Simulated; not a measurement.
# Li2B: a trial structure relaxed, part 2 of 3

The task: take a trial cell of Li2B to zero force and stress.

DFT PBE, scalar-relativistic, plane waves, PAW. Earlier steps stand in the parts before.

## 3. Coarse relaxation

input.yaml

```yaml
crystal:
  lattice:
    - [-2.71286276, 2.71286276, 1.87849601]
    - [2.71286276, -2.71286276, 1.87849601]
    - [2.71286276, 2.71286276, -1.87849601]
  atoms:
    - { symbol: Li, position: [0.375, 0.625, 0.75] }
    - { symbol: Li, position: [0.375, 0.125, 0.75] }
    - { symbol: Li, position: [0.375, 0.625, 0.25] }
    - { symbol: Li, position: [0.875, 0.625, 0.25] }
    - { symbol: B, position: [0.0, 0.0, 0.0] }
    - { symbol: B, position: [0.75, 0.25, 0.5] }
basis:
  ecutwfc: 420
kpoints:
  mp_grid: { grid: [6, 6, 6] }
hamiltonian:
  xc: pbe
scf:
  occupations: { method: gaussian, width: 0.1 }
  lower_state_search: "off"
output:
  forces: true
  stress: true
  eigenvalues: true
relax:
  adjacent_minimum: "off"
  f_tol: 0.04
  max_steps: 70
  cell: { stress_tol: 0.4 }
```

Run with:

```
$ dft run input.yaml --threads 1 --pin off --max-ram 2048MiB --backend cpu --events-out ev --progress --plain --runs-dir out
```

The log of the run:

```text
Warning: RAYON_NUM_THREADS=1 ignored (pool sized by the plan → 1); use --threads N
Engine: dft, aarch64-unknown-linux-gnu
Pseudopotentials: kind: paw
Pseudopotential: Li, paw, valence charge 3, recommended cutoff 420 eV (normal), Li.paw
Pseudopotential: B, paw, valence charge 3, recommended cutoff 420 eV (normal), B.paw
Functional definition: PBE
  parameter kappa = 0.804
  parameter beta = 0.06672455060314922
  exchange = pbe_x(kappa = kappa, mu = beta*pi^2/3)
  correlation = pbe_c(beta = beta)
Crystal: 6 atoms, lattice volume = 55.300 Å³
Basis set: ecut = 420 eV, 1055 PW (Γ), exchange–correlation on 60×60×60 points (8 copies of the dense FFT grid, shifted against one another)
Bands: 15, of which v1, the nominal top of the filled ones, is band 9 counted from 1 (8 counted from 0)
Symmetry: 16 space group operations
Space group: I41/amd (ITA 141), of the structure as read, at distance tolerance 3.8e-5 Å
k-points: 30 of 216
Non-local potential: Li, projectors of the file, l = 0: 3, l = 1: 2, l = 2: 1
Non-local potential: B, projectors of the file, l = 0: 2, l = 1: 2, l = 2: 1
PAW form: soft (Blöchl's): semilocal exchange-correlation on the pseudo side does not see the compensation charge
PAW one-centre angular grid: Li, 110 points (default); XC on 64 Gauss nodes
PAW one-centre angular grid: B, 110 points (default); XC on 64 Gauss nodes
Initial density: superposition of atomic densities (neutral atoms: chi_scale 0, normalization atom), corrected by the library's trained network
Initial wavefunctions: pseudopotential atomic-orbital guess
Functional: x = pbe(κ = 0.804, μ = 0.2195149727645171), c = pbe(β = 0.06672455060314922)
SCF iter   1: F=—  HF=-1123.983332 eV  |F-HF|=—  |Δ(HF+E_count)|=         —  Δρ=2.57e-3  dr2=3.22e-3  ethr=1.77e-3  ⟨swp⟩=5.5  Hψ=2322  notcnv=0  defer=1
preconditioner: auto → Kerker (q_TF=auto, 2.263 Å⁻¹)  [metal: Δε(μ)=0.112 eV  Ē_g=7.383 eV  σ=0.100 eV  W_gap=0.49  n_scr=12 (ndim 8)  ℏωp=15.8 eV  f_vac=0.000  D(μ)=1.52/eV (n_scr^D=12)]
SCF iter   2: F=—  HF=-1123.983216 eV  |F-HF|=—  |Δ(HF+E_count)|=   1.16e-4  Δρ=1.65e-3  dr2=1.39e-3  ethr=1.79e-5  ⟨swp⟩=1.2  Hψ=707  notcnv=0  defer=2
SCF iter   3: F=—  HF=-1123.983196 eV  |F-HF|=—  |Δ(HF+E_count)|=   2.08e-5  Δρ=1.53e-4  dr2=1.13e-5  ethr=7.71e-6  ⟨swp⟩=2.0  Hψ=561  notcnv=0  defer=3
SCF iter   4: F=—  HF=-1123.983214 eV  |F-HF|=—  |Δ(HF+E_count)|=   1.79e-5  Δρ=4.28e-5  dr2=8.12e-7  ethr=6.26e-8  ⟨swp⟩=2.0  Hψ=517  notcnv=0  defer=3
iter 5 did not close the SCF: its close was put off for the readings that it lacked (scf_convergence_deferred on its scf_iter line)
SCF iter   5: F=-1123.983214 eV  HF=-1123.983214 eV  |F-HF|=1.17e-8  |Δ(HF+E_count)|=   3.64e-7  Δρ=6.26e-6  dr2=2.02e-8  ethr=4.51e-9  ⟨swp⟩=1.6  Hψ=500  notcnv=0  defer=3
SCF iter   6: F=-1123.983214 eV  HF=-1123.983214 eV  |F-HF|=2.86e-10  |Δ(HF+E_count)|=   1.32e-8  Δρ=1.37e-6  dr2=1.05e-9  ethr=1.12e-10  ⟨swp⟩=4.5  Hψ=1777  notcnv=0
SCF 1 converged in 6 iterations: F = -1123.983214 eV  dr2 = 1.05e-9
relax step   1: F+E_penalty+E_count = -1123.98321404 eV  Δ(F+E_penalty+E_count) = +0.000e0 eV  max|allowed force component| = 7.170e-17 eV/Å  Δτ_max = 0.0000 Å  P = +19.549 GPa  Ω = 55.300 Å³  (6 SCF iters, dr2 threshold 1.00e-7 eV, accepted)
Crystal: 6 atoms, lattice volume = 61.892 Å³
Basis set: ecut = 420 eV, 1223 PW (Γ), exchange–correlation on 60×60×60 points (8 copies of the dense FFT grid, shifted against one another)
Initial density: handed on by an earlier stage of this run
Initial wavefunctions: those handed on with the density
iter 1 solved again at ethr=1.50e-4 eV; its pass at ethr=3.10e-3 eV (dr2=2.70e-2 eV) is discarded
SCF iter   1: F=—  HF=-1124.593677 eV  |F-HF|=—  |Δ(HF+E_count)|=         —  Δρ=5.61e-3  dr2=2.70e-2  ethr=1.50e-4  ⟨swp⟩=1.2  Hψ=2814  notcnv=0
preconditioner: auto → none  [insulator: Δε(μ)=0.124 eV  Ē_g=6.918 eV  σ=0.100 eV  W_gap=0.60  n_scr=12 (ndim 8)  ℏωp=14.9 eV  f_vac=0.000  D(μ)=1.62/eV (n_scr^D=12)  ε∞_Penn≈5.7]
SCF iter   2: F=—  HF=-1124.584460 eV  |F-HF|=—  |Δ(HF+E_count)|=   9.22e-3  Δρ=1.94e-3  dr2=3.09e-3  ethr=1.50e-4  ⟨swp⟩=1.9  Hψ=572  notcnv=0
SCF iter   3: F=—  HF=-1124.583099 eV  |F-HF|=—  |Δ(HF+E_count)|=   1.36e-3  Δρ=2.38e-4  dr2=2.87e-5  ethr=1.72e-5  ⟨swp⟩=2.4  Hψ=593  notcnv=0
SCF iter   4: F=—  HF=-1124.583115 eV  |F-HF|=—  |Δ(HF+E_count)|=   1.61e-5  Δρ=3.31e-5  dr2=5.39e-7  ethr=1.59e-7  ⟨swp⟩=2.2  Hψ=723  notcnv=0
iter 5 did not close the SCF: its close was put off for the readings that it lacked (scf_convergence_deferred on its scf_iter line)
SCF iter   5: F=-1124.583115 eV  HF=-1124.583115 eV  |F-HF|=1.03e-9  |Δ(HF+E_count)|=   3.43e-8  Δρ=4.00e-6  dr2=3.69e-9  ethr=2.99e-9  ⟨swp⟩=2.5  Hψ=667  notcnv=0
SCF iter   6: F=-1124.583115 eV  HF=-1124.583115 eV  |F-HF|=2.96e-12  |Δ(HF+E_count)|=  8.87e-11  Δρ=2.97e-7  dr2=3.65e-11  ethr=2.05e-11  ⟨swp⟩=1.4  Hψ=1300  notcnv=0
SCF 2 converged in 6 iterations: F = -1124.583115 eV  dr2 = 3.65e-11
relax step   2: F+E_penalty+E_count = -1124.58311550 eV  Δ(F+E_penalty+E_count) = -5.999e-1 eV  max|allowed force component| = 3.585e-17 eV/Å  Δτ_max = 0.0000 Å  P = +10.588 GPa  Ω = 61.892 Å³  energy of the carried Pulay correction = -2.889e-3 eV  (6 SCF iters, dr2 threshold 6.00e-7 eV, accepted)
Crystal: 6 atoms, lattice volume = 69.782 Å³
Basis set: ecut = 420 eV, 1343 PW (Γ), exchange–correlation on 60×60×60 points (8 copies of the dense FFT grid, shifted against one another)
iter 1 solved again at ethr=1.81e-4 eV; its pass at ethr=3.10e-3 eV (dr2=3.25e-2 eV) is discarded
SCF iter   1: F=—  HF=-1124.944616 eV  |F-HF|=—  |Δ(HF+E_count)|=         —  Δρ=5.93e-3  dr2=3.25e-2  ethr=1.81e-4  ⟨swp⟩=1.0  Hψ=3007  notcnv=0
preconditioner: auto → Kerker (q_TF=auto, 2.177 Å⁻¹)  [metal: Δε(μ)=0.049 eV  Ē_g=6.475 eV  σ=0.100 eV  W_gap=0.27  n_scr=16 (ndim 8)  ℏωp=14.1 eV  f_vac=0.000  D(μ)=2.39/eV (n_scr^D=16)]
SCF iter   2: F=—  HF=-1124.936541 eV  |F-HF|=—  |Δ(HF+E_count)|=   8.08e-3  Δρ=3.52e-3  dr2=1.26e-2  ethr=1.81e-4  ⟨swp⟩=1.0  Hψ=450  notcnv=0
SCF iter   3: F=—  HF=-1124.932369 eV  |F-HF|=—  |Δ(HF+E_count)|=   4.17e-3  Δρ=5.61e-4  dr2=2.28e-4  ethr=6.99e-5  ⟨swp⟩=2.7  Hψ=611  notcnv=0
SCF iter   4: F=—  HF=-1124.932361 eV  |F-HF|=—  |Δ(HF+E_count)|=   7.94e-6  Δρ=1.98e-4  dr2=3.05e-5  ethr=1.27e-6  ⟨swp⟩=2.0  Hψ=570  notcnv=0
SCF iter   5: F=—  HF=-1124.932361 eV  |F-HF|=—  |Δ(HF+E_count)|=   8.85e-8  Δρ=4.92e-5  dr2=1.46e-6  ethr=1.70e-7  ⟨swp⟩=1.2  Hψ=473  notcnv=0
SCF iter   6: F=-1124.932360 eV  HF=-1124.932360 eV  |F-HF|=2.59e-8  |Δ(HF+E_count)|=   6.78e-7  Δρ=7.30e-6  dr2=2.58e-8  ethr=3.33e-9  ⟨swp⟩=5.1  Hψ=2120  notcnv=0
SCF 3 converged in 6 iterations: F = -1124.932360 eV  dr2 = 2.58e-8
relax step   3: F+E_penalty+E_count = -1124.93236024 eV  Δ(F+E_penalty+E_count) = -3.492e-1 eV  max|allowed force component| = 1.110e-16 eV/Å  Δτ_max = 0.0000 Å  P = +4.067 GPa  Ω = 69.782 Å³  energy of the carried Pulay correction = -5.955e-3 eV  (6 SCF iters, dr2 threshold 6.00e-7 eV, accepted)
[... from here on, the SCF cycles and remarks between the steps are left out ...]
relax step   4: F+E_penalty+E_count = -1125.06794068 eV  Δ(F+E_penalty+E_count) = -1.356e-1 eV  max|allowed force component| = 2.891e-18 eV/Å  Δτ_max = 0.0000 Å  P = +0.951 GPa  Ω = 75.809 Å³  energy of the carried Pulay correction = -8.067e-3 eV  (6 SCF iters, dr2 threshold 6.00e-7 eV, accepted)
relax step   5: F+E_penalty+E_count = -1125.19221222 eV  Δ(F+E_penalty+E_count) = -1.243e-1 eV  max|allowed force component| = 2.891e-18 eV/Å  Δτ_max = 0.0000 Å  P = +0.024 GPa  Ω = 78.678 Å³  energy of the carried Pulay correction = -9.035e-3 eV  (6 SCF iters, dr2 threshold 6.00e-7 eV, accepted)
relax step   6: F+E_penalty+E_count = -1125.31147419 eV  Δ(F+E_penalty+E_count) = -1.193e-1 eV  max|allowed force component| = 1.972e-29 eV/Å  Δτ_max = 0.0000 Å  P = -0.307 GPa  Ω = 79.842 Å³  energy of the carried Pulay correction = -9.434e-3 eV  (6 SCF iters, dr2 threshold 6.00e-7 eV, accepted)
relax step   7: F+E_penalty+E_count = -1125.48970837 eV  Δ(F+E_penalty+E_count) = -1.782e-1 eV  max|allowed force component| = 3.813e-30 eV/Å  Δτ_max = 0.0000 Å  P = -0.023 GPa  Ω = 79.204 Å³  energy of the carried Pulay correction = -9.260e-3 eV  (6 SCF iters, dr2 threshold 6.00e-7 eV, accepted)
relax step   8: F+E_penalty+E_count = -1125.68052766 eV  Δ(F+E_penalty+E_count) = -1.908e-1 eV  max|allowed force component| = 1.110e-16 eV/Å  Δτ_max = 0.0000 Å  P = -0.315 GPa  Ω = 79.325 Å³  energy of the carried Pulay correction = -9.328e-3 eV  (6 SCF iters, dr2 threshold 6.00e-7 eV, accepted)
relax step   9: F+E_penalty+E_count = -1125.79537920 eV  Δ(F+E_penalty+E_count) = -1.149e-1 eV  max|allowed force component| = 2.024e-17 eV/Å  Δτ_max = 0.0000 Å  P = +0.152 GPa  Ω = 77.527 Å³  energy of the carried Pulay correction = -8.778e-3 eV  (6 SCF iters, dr2 threshold 6.00e-7 eV, accepted)
relax step  10: F+E_penalty+E_count = -1125.89928190 eV  Δ(F+E_penalty+E_count) = -1.039e-1 eV  max|allowed force component| = 5.551e-17 eV/Å  Δτ_max = 0.0000 Å  P = +0.006 GPa  Ω = 75.836 Å³  energy of the carried Pulay correction = -8.249e-3 eV  (6 SCF iters, dr2 threshold 6.00e-7 eV, accepted)
relax step  11: F+E_penalty+E_count = -1126.07486602 eV  Δ(F+E_penalty+E_count) = -1.756e-1 eV  max|allowed force component| = 7.517e-18 eV/Å  Δτ_max = 0.0000 Å  P = +0.236 GPa  Ω = 73.126 Å³  energy of the carried Pulay correction = -7.354e-3 eV  (6 SCF iters, dr2 threshold 6.00e-7 eV, accepted)
relax step  12: F+E_penalty+E_count = -1126.35596433 eV  Δ(F+E_penalty+E_count) = -2.811e-1 eV  max|allowed force component| = 2.313e-17 eV/Å  Δτ_max = 0.0000 Å  P = +0.790 GPa  Ω = 70.211 Å³  energy of the carried Pulay correction = -6.346e-3 eV  (6 SCF iters, dr2 threshold 6.00e-7 eV, accepted)
relax step  13: F+E_penalty+E_count = -1126.82314393 eV  Δ(F+E_penalty+E_count) = -4.672e-1 eV  max|allowed force component| = 2.660e-17 eV/Å  Δτ_max = 0.0000 Å  P = +1.825 GPa  Ω = 66.744 Å³  energy of the carried Pulay correction = -5.078e-3 eV  (6 SCF iters, dr2 threshold 6.00e-7 eV, accepted)
relax step  14: F+E_penalty+E_count = -1127.09228208 eV  Δ(F+E_penalty+E_count) = -2.691e-1 eV  max|allowed force component| = 1.677e-17 eV/Å  Δτ_max = 0.0000 Å  P = +4.086 GPa  Ω = 62.909 Å³  energy of the carried Pulay correction = -3.586e-3 eV  (6 SCF iters, dr2 threshold 6.00e-7 eV, accepted)
relax step  15: F+E_penalty+E_count = -1127.13197403 eV  Δ(F+E_penalty+E_count) = -3.969e-2 eV  max|allowed force component| = 1.214e-17 eV/Å  Δτ_max = 0.0000 Å  P = -1.996 GPa  Ω = 67.602 Å³  energy of the carried Pulay correction = -5.444e-3 eV  (6 SCF iters, dr2 threshold 6.00e-7 eV, accepted)
relax step  16: F+E_penalty+E_count = -1127.14522200 eV  Δ(F+E_penalty+E_count) = -1.325e-2 eV  max|allowed force component| = 1.214e-17 eV/Å  Δτ_max = 0.0000 Å  P = -0.030 GPa  Ω = 65.871 Å³  energy of the carried Pulay correction = -4.776e-3 eV  (6 SCF iters, dr2 threshold 6.00e-7 eV, accepted)
relax step  17: F+E_penalty+E_count = -1127.73787676 eV  Δ(F+E_penalty+E_count) = -5.927e-1 eV  max|allowed force component| = 3.007e-17 eV/Å  Δτ_max = 0.0000 Å  P = +5.302 GPa  Ω = 65.871 Å³  stress off target by 7.88e0 GPa  SCF on the basis re-selected at this cell (its energy is not comparable with the rows above)  (6 SCF iters)
relax step  18: F+E_penalty+E_count = -1127.86747253 eV  Δ(F+E_penalty+E_count) = -1.296e-1 eV  max|allowed force component| = 1.272e-17 eV/Å  Δτ_max = 0.0000 Å  P = +1.777 GPa  Ω = 69.934 Å³  energy of the carried Pulay correction = -1.907e-3 eV  (6 SCF iters, dr2 threshold 6.00e-7 eV, accepted)
relax step  19: F+E_penalty+E_count = -1127.87743601 eV  Δ(F+E_penalty+E_count) = -9.963e-3 eV  max|allowed force component| = 1.330e-17 eV/Å  Δτ_max = 0.0000 Å  P = -0.701 GPa  Ω = 73.732 Å³  energy of the carried Pulay correction = -4.350e-3 eV  (6 SCF iters, dr2 threshold 6.00e-7 eV, accepted)
relax step  20: F+E_penalty+E_count = -1127.88114296 eV  Δ(F+E_penalty+E_count) = -3.707e-3 eV  max|allowed force component| = 1.330e-17 eV/Å  Δτ_max = 0.0000 Å  P = -0.039 GPa  Ω = 72.626 Å³  energy of the carried Pulay correction = -3.565e-3 eV  (6 SCF iters, dr2 threshold 6.00e-7 eV, accepted)
iter 1 solved again at ethr=2.07e-8 eV; its pass at ethr=3.10e-3 eV (dr2=3.72e-6 eV) is discarded
SCF iter   1: F=—  HF=-1127.884482 eV  |F-HF|=—  |Δ(HF+E_count)|=         —  Δρ=2.89e-4  dr2=3.67e-6  ethr=2.07e-8  ⟨swp⟩=2.8  Hψ=3393  notcnv=0
preconditioner: auto → none  [insulator: Δε(μ)=0.145 eV  Ē_g=7.522 eV  σ=0.100 eV  W_gap=0.51  n_scr=12 (ndim 8)  ℏωp=13.8 eV  f_vac=0.000  D(μ)=1.21/eV (n_scr^D=8)  ε∞_Penn≈4.4]
SCF iter   2: F=—  HF=-1127.884915 eV  |F-HF|=—  |Δ(HF+E_count)|=   4.32e-4  Δρ=1.46e-4  dr2=7.32e-7  ethr=2.04e-8  ⟨swp⟩=2.0  Hψ=604  notcnv=0
SCF iter   3: F=—  HF=-1127.885039 eV  |F-HF|=—  |Δ(HF+E_count)|=   1.25e-4  Δρ=4.23e-5  dr2=6.57e-8  ethr=4.07e-9  ⟨swp⟩=2.0  Hψ=607  notcnv=0
iter 4 did not close the SCF: its close was put off for the readings that it lacked (scf_convergence_deferred on its scf_iter line)
SCF iter   4: F=-1127.885050 eV  HF=-1127.885050 eV  |F-HF|=1.50e-9  |Δ(HF+E_count)|=   1.10e-5  Δρ=9.37e-7  dr2=3.47e-10  ethr=3.65e-10  ⟨swp⟩=2.1  Hψ=728  notcnv=0
iter 5 did not close the SCF: its close was put off for the readings that it lacked (scf_convergence_deferred on its scf_iter line)
SCF iter   5: F=-1127.885050 eV  HF=-1127.885050 eV  |F-HF|=1.71e-11  |Δ(HF+E_count)|=   1.61e-9  Δρ=1.16e-7  dr2=1.03e-11  ethr=1.93e-12  ⟨swp⟩=2.0  Hψ=602  notcnv=0
SCF iter   6: F=-1127.885050 eV  HF=-1127.885050 eV  |F-HF|=6.82e-13  |Δ(HF+E_count)|=  2.02e-11  Δρ=2.06e-8  dr2=8.24e-13  ethr=1.00e-12  ⟨swp⟩=1.0  Hψ=1021  notcnv=0
SCF 21 converged in 6 iterations: F = -1127.885050 eV  dr2 = 8.24e-13
relax step  21: F+E_penalty+E_count = -1127.88505037 eV  Δ(F+E_penalty+E_count) = -3.907e-3 eV  max|allowed force component| = 3.469e-18 eV/Å  Δτ_max = 0.0000 Å  P = -0.033 GPa  Ω = 72.626 Å³  stress off target by 6.40e-2 GPa  SCF on the basis re-selected at this cell (its energy is not comparable with the rows above)  (6 SCF iters)
basis re-selected at this cell: Δ(F+E_penalty+E_count) = -3.907e-3 eV, ΔP = +0.005 GPa vs the last step (what re-selecting the basis moved, of the pressure what is left beyond the Pulay correction that the steps carried, after the strain that the cell walked since its last selection, with what the two solves' SCF thresholds leave and, on support functions, any second-order correction that the steps lacked; it is no measure of the basis error at this ecutwfc). This SCF's stress stands 6.40e-2 GPa from its target on what of the cell is left free (relax.cell.stress_tol is 4.00e-1 GPa) and its largest allowed force component is 3.47e-18 eV/Å (relax.f_tol is 4.00e-2 eV/Å): within both
SCF converged after 6 iterations
Free energy (F): -1127.885050 eV
Harris-Foulkes:  -1127.885050 eV  (|F-HF|=6.82e-13)
Internal energy: -1127.878971 eV  (E = F + TS)
E sigma→0 (E₀):  -1127.882011 eV
Entropy (-TS):   -0.006080 eV (-1.013 meV/atom)
Fermi energy:    3.273085 eV
--- Per-component energies (eV) ---
  E_band       = -341.504420
  E_kinetic    = 175.081316
  E_local      = -576.721374  (includes V_loc(G=0)·N_el)
  E_nonlocal   = -106.759265
  E_hartree    = 174.956491
  E_xc         = -103.861012
  E_vxc        = -127.312287  (∫ρ·V_xc dr)
  E_paw        = -241.108252  (= ΣΔE_a)
  E_vpaw       = -55.705851  (= ΣTr[D̂ρ^β])
  E_aug_tail   = 0.000048  (compensation charges beyond the density's cutoff)
  E_ewald      = -449.466922
  E_smearing   = -0.006080  (= −TS)
  E_closure    = -0.000000  (closes the sum)
  Σ components = -1127.885050   (vs F -1127.885050, Δ=0.00e0)
--- Forces (eV/Å), atoms counted from 1 ---
  atom   1  Li     0.00000000     0.00000000     0.00000000
  atom   2  Li     0.00000000     0.00000000     0.00000000
  atom   3  Li     0.00000000     0.00000000     0.00000000
  atom   4  Li     0.00000000     0.00000000     0.00000000
  atom   5  B     -0.00000000     0.00000000     0.00000000
  atom   6  B      0.00000000    -0.00000000     0.00000000
  max |Σ_I F_I| component: 7.73e-29 eV/Å
--- Stress (GPa, compression-positive) ---
       -0.017900       0.000000       0.000000
        0.000000      -0.017900      -0.000000
       -0.000000      -0.000000      -0.063984
  P = ⅓ Tr σ = -0.0333 GPa (-0.333 kbar)
--- Band table (eV; the first three rows and the last of 30) ---
  k-point 0: bands = ["-42.4702", "-42.4571", "-42.4571", "-42.4446", "-5.1870", "-5.0684", "0.9444", "0.9444", "0.9484", "0.9484", "2.2032", "4.5825", "10.3054", "10.3129", "10.3129"]
  k-point 1: bands = ["-42.4694", "-42.4579", "-42.4562", "-42.4454", "-5.1728", "-5.0691", "0.6713", "0.7793", "0.9450", "0.9484", "2.7381", "4.9018", "9.4530", "10.1348", "10.7424"]
  k-point 2: bands = ["-42.4670", "-42.4604", "-42.4539", "-42.4477", "-5.1379", "-5.0769", "0.3648", "0.4781", "0.9462", "0.9481", "3.7908", "5.3996", "8.3718", "10.0665", "10.2226"]
  k-point 29: bands = ["-42.4573", "-42.4573", "-42.4572", "-42.4572", "-5.0696", "-5.0696", "-0.2974", "-0.2974", "1.4416", "1.4416", "6.8256", "6.8256", "7.1710", "7.1710", "8.8143"]
--- Relaxed structure (19 steps of the walk, 19 accepted, 2 SCFs on fresh bases) ---
  F+E_penalty+E_count = -1127.88505037 eV   max|allowed force component| = 3.469e-18 eV/Å   (the final SCF, on the basis selected at the relaxed cell)
  cell:  # Å, volume = 72.6262 Å³
    - [-4.126985496225566, 4.126985496225566, 1.0660256285224545]
    - [4.126985496225566, -4.126985496225566, 1.0660256285224545]
    - [4.126985496225566, 4.126985496225566, -1.0660256285224545]
  atoms:
    - { symbol: Li, position: [0.37499999999999994, 0.6249999999999999, 0.7499999999999999] }
    - { symbol: Li, position: [0.37499999999999994, 0.12499999999999999, 0.7499999999999999] }
    - { symbol: Li, position: [0.37499999999999994, 0.6249999999999999, 0.24999999999999997] }
    - { symbol: Li, position: [0.8749999999999998, 0.6249999999999998, 0.24999999999999997] }
    - { symbol: B, position: [-4.713475099012867e-34, 1.4401186233257083e-33, -7.049044478919421e-34] }
    - { symbol: B, position: [0.7499999999999999, 0.24999999999999997, 0.49999999999999994] }
```

Run time: 45 s. Hardware: 1 thread of Arm Neoverse V1, shared host; peak memory 0.36 GiB.

Relaxation path:

| step | E - E(step 1) (eV/cell) | largest force component (eV/Å) | pressure (GPa) | volume (Å³) |
| --- | --- | --- | --- | --- |
| 1 | 0.0000 | 0.0000 | 19.55 | 55.30 |
| 2 | -0.5999 | 0.0000 | 10.59 | 61.89 |
| 3 | -0.9491 | 0.0000 | 4.07 | 69.78 |
| 4 | -1.0847 | 0.0000 | 0.95 | 75.81 |
| 5 | -1.2090 | 0.0000 | 0.02 | 78.68 |
| 6 | -1.3283 | 0.0000 | -0.31 | 79.84 |
| 7 | -1.5065 | 0.0000 | -0.02 | 79.20 |
| 8 | -1.6973 | 0.0000 | -0.31 | 79.32 |
| 9 | -1.8122 | 0.0000 | 0.15 | 77.53 |
| 10 | -1.9161 | 0.0000 | 0.01 | 75.84 |
| 11 | -2.0917 | 0.0000 | 0.24 | 73.13 |
| 12 | -2.3727 | 0.0000 | 0.79 | 70.21 |
| 13 | -2.8399 | 0.0000 | 1.83 | 66.74 |
| 14 | -3.1091 | 0.0000 | 4.09 | 62.91 |
| 15 | -3.1488 | 0.0000 | -2.00 | 67.60 |
| 16 | -3.1620 | 0.0000 | -0.03 | 65.87 |
| 17 | -3.7547 | 0.0000 | 5.30 | 65.87 |
| 18 | -3.8843 | 0.0000 | 1.78 | 69.93 |
| 19 | -3.8942 | 0.0000 | -0.70 | 73.73 |
| 20 | -3.8979 | 0.0000 | -0.04 | 72.63 |
| 21 | -3.9018 | 0.0000 | -0.03 | 72.63 |

Step 1 is the start. Steps 17, 21 each repeat the geometry before them on a plane-wave basis chosen anew, so the energy can jump there without any move.

Lengths and angles in the start's conventional setting:

|  | before | after | change |
| --- | --- | --- | --- |
| a (Å) | 5.426 | 8.254 | +52.1 % |
| b (Å) | 5.426 | 8.254 | +52.1 % |
| c (Å) | 3.757 | 2.132 | -43.3 % |
| volume (Å³/atom) | 9.22 | 12.10 | +31.3 % |
| shortest distance (Å) | 1.956 | 2.132 | +9.0 % |
| space group (0.01 Å) | I4_1/amd | I4_1/amd | same |

Forces and stress were held to the start's 16 operations: a distortion of lower symmetry was not tested.

(Part 2 of 3 ends here.)
